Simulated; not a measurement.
# BrGe2H6N: atomisation energy in Python

Wanted for BrGe2H6N: an atomisation energy. SMILES: [GeH3][NH][GeH2][Br].

Computed with an electronic-structure code, driven from Python. Level of theory: B3LYP+D4/cc-pVDZ.

### 1 The system

Bond lengths: Ge1–N2 1.865 Å, N2–Ge3 1.866 Å, Ge3–Br4 2.329 Å, Ge1–H5 1.550 Å, Ge1–H6 1.550 Å, Ge1–H7 1.550 Å, N2–H8 1.044 Å, Ge3–H9 1.550 Å, Ge3–H10 1.551 Å. Angles (14 of 15 angles, heavy atoms first): Ge1–N2–Ge3 107.2°, N2–Ge3–Br4 110.0°, Ge1–N2–H8 106.9°, Ge3–N2–H8 106.9°, N2–Ge1–H5 109.8°, N2–Ge1–H6 109.6°, N2–Ge1–H7 109.3°, N2–Ge3–H9 109.1°, N2–Ge3–H10 109.9°, Br4–Ge3–H9 108.9°, Br4–Ge3–H10 109.8°, H5–Ge1–H6 109.6°, H5–Ge1–H7 109.2°, H6–Ge1–H7 109.3°.

No structure file is read: the coordinates are typed or built in the script.

### 2 The code

The input, tae.py:

```python
# -*- coding: utf-8 -*-
"""Atomisation energy of BrGe2H6N at the given geometry."""

from collections import Counter

import dft as az
from ase import Atoms

BASIS_SET = "cc-pVDZ"
XC = "b3lyp"
DISPERSION = "d4"


def single_point(molecule, charge=0, unpaired=0):
    calc = molecule.calculation().basis(gaussian=BASIS_SET).functional(XC, dispersion=DISPERSION)
    if charge:
        calc = calc.charge(charge)
    if unpaired:
        calc = calc.spin("collinear", total=unpaired)
    return calc.run(threads=1).report["free_energy_ev"]

atoms = Atoms(["Ge", "N", "Ge", "Br", "H", "H", "H", "H", "H", "H"], positions=[
    [-1.5067, 0.1604, -0.1188],
    [0.0269, -0.5426, -0.9148],
    [1.4086, -0.4041, 0.3315],
    [2.017, 1.8279, 0.602],
    [-1.2664, 1.6435, 0.2628],
    [-1.8521, -0.6547, 1.1538],
    [-2.688, 0.0764, -1.1185],
    [0.2722, 0.0878, -1.7104],
    [2.6356, -1.2015, -0.1791],
    [0.9529, -0.9931, 1.6915],
])
system = az.Crystal.molecule_from_ase(atoms)

# Hund ground states
unpaired = {"Ge": 2, "N": 3, "Br": 1, "H": 1}
counts = Counter(site.symbol for site in system.cartesian_sites)
atom_energy = {s: single_point(az.Crystal.molecule().atom(s, (0, 0, 0)), 0, unpaired[s]) for s in counts}
whole = single_point(system, 0, 0)
for s, e in atom_energy.items():
    print(f"{s:2s} x{counts[s]}  {e:14.5f} eV")
print(f"BrGe2H6N: {whole:.5f} eV")
split = sum(counts[s] * e for s, e in atom_energy.items()) - whole
print(f"atomisation energy (no zero-point term): {split:.3f} eV, {split / sum(counts.values()):.3f} eV an atom")
```

### 3 The input behind the calls

The engine receives this input (first run):

```yaml
crystal:
  periodic: [false, false, false]
  atoms:
    - { symbol: Ge, position_ang: [0.0, 0.0, 0.0] }
basis:
  gaussian:
    orbitals: cc-pVDZ
hamiltonian:
  xc: b3lyp
  dispersion: d4
magnetization:
  spin_polarized: true
  initial_magnetization: 2.0
```

### 4 The run

On the command line:

```sh
$ python tae.py
```

The log of the run:

```text
Ge x2    -56516.33989 eV
N  x1     -1485.44608 eV
Br x1    -70045.17852 eV
H  x6       -13.63992 eV
BrGe2H6N: -184673.02505 eV
atomisation energy (no zero-point term): 27.881 eV, 2.788 eV an atom
```

Wall time 10 s (1 thread of Arm Neoverse V2, shared host); peak memory 0.46 GiB.

### 5 Inputs of later runs

The engine's inputs for some of the other runs:

Run 2, against run 1:

```diff
@@ -4 +4 @@
-    - { symbol: Ge, position_ang: [0.0, 0.0, 0.0] }
+    - { symbol: "N", position_ang: [0.0, 0.0, 0.0] }
@@ -13 +13 @@
-  initial_magnetization: 2.0
+  initial_magnetization: 3.0
```

Run 3, against run 1:

```diff
@@ -4 +4 @@
-    - { symbol: Ge, position_ang: [0.0, 0.0, 0.0] }
+    - { symbol: Br, position_ang: [0.0, 0.0, 0.0] }
@@ -13 +13 @@
-  initial_magnetization: 2.0
+  initial_magnetization: 1.0
```

Run 4, against run 1:

```diff
@@ -4 +4 @@
-    - { symbol: Ge, position_ang: [0.0, 0.0, 0.0] }
+    - { symbol: H, position_ang: [0.0, 0.0, 0.0] }
@@ -13 +13 @@
-  initial_magnetization: 2.0
+  initial_magnetization: 1.0
```

Lines on the test bed's own set-up are left out of the output.

A comment line of the script is reworded here; the code is as run.

### 6 The engine's runs

The 5 runs, in the order started:

| run | system | unpaired or total moment | energy (eV) | <S²> | SCF cycles | CPU time (s) |
| --- | --- | --- | --- | --- | --- | --- |
| 1 | Ge | 2 | -56516.3399 | 2.00 | 21 | 0.48 |
| 2 | N | 3 | -1485.4461 | 3.75 | 11 | 0.11 |
| 3 | Br | 1 | -70045.1785 | 0.75 | 10 | 0.27 |
| 4 | H | 1 | -13.6399 | 0.75 | 6 | 0.04 |
| 5 | BrGe2H6N | not set | -184673.0251 | 0.00 | 16 | 8.6 |

Totals carry meaning only in balanced differences at one level of theory.

### 7 What came out

```
                         quantity      value
atomisation energy, no zero point  27.881 eV
                    runs compared          5
```

In words: Zero-point motion and spin-orbit terms of the atoms are left out, and both would lower it. 27.881 eV from the electronic energies, without the zero-point term. Notes:
- The geometry is a force-field or estimated start, not a minimum of this method, and the basis set is short of its limit. All parts are taken at fixed geometry, without zero-point energy.
- b3lyp holds the VWN-RPA fit, as in Gaussian; the form of ORCA and Turbomole is b3lyp5.
- The spin-orbit lowering of heavy atoms is left out.
